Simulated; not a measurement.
# LiReC4: from a guess to a relaxed structure, part 4 of 4

The task: take a trial cell of LiReC4 to zero force and stress.

DFT PBE, scalar-relativistic, plane waves, PAW. The steps go on from the part before.

## Step 7: Outcome

What follows sums up all 4 parts. Changes of volume or cell count from the first structure of part 1.

```
                              quantity                                                                        value
symmetry at the end (tolerance 0.05 Å)                                                    space group R3m (No. 160)
                     conventional cell  a = 3.594 Å, b = 3.594 Å, c = 18.893 Å, α = 90.00°, β = 90.00°, γ = 120.00°
                                volume                                                                11.74 Å³/atom
              energy over the elements                                                                +1.24 eV/atom
                       gap on the mesh                                                                 none (metal)
```

What this shows: The space group R3m (No. 160) is kept, and the volume per atom shrinks by 2.2 % from the first guess. The formation energy is positive, so the separate elements lie lower. No finished test with a distortion of lower symmetry is shown, so the end may be a saddle point. The runs treat Re without spin-orbit coupling. Other magnetic orders were not searched.

Run times: 5 of the runs behind this (inputs of 6 atoms) needed 9.4 s to 8.5 min of wall time each (median 4.4 min), on one thread of Intel Xeon at 2.5 GHz (Skylake/Cascade Lake). For example: PBE single point (2 runs), 9.4 to 35 s each; PBE cell relaxation (2 runs), 6.2 to 8.5 min each. Each time covers all that its run computed. The hosts were shared, and the program was a development build.
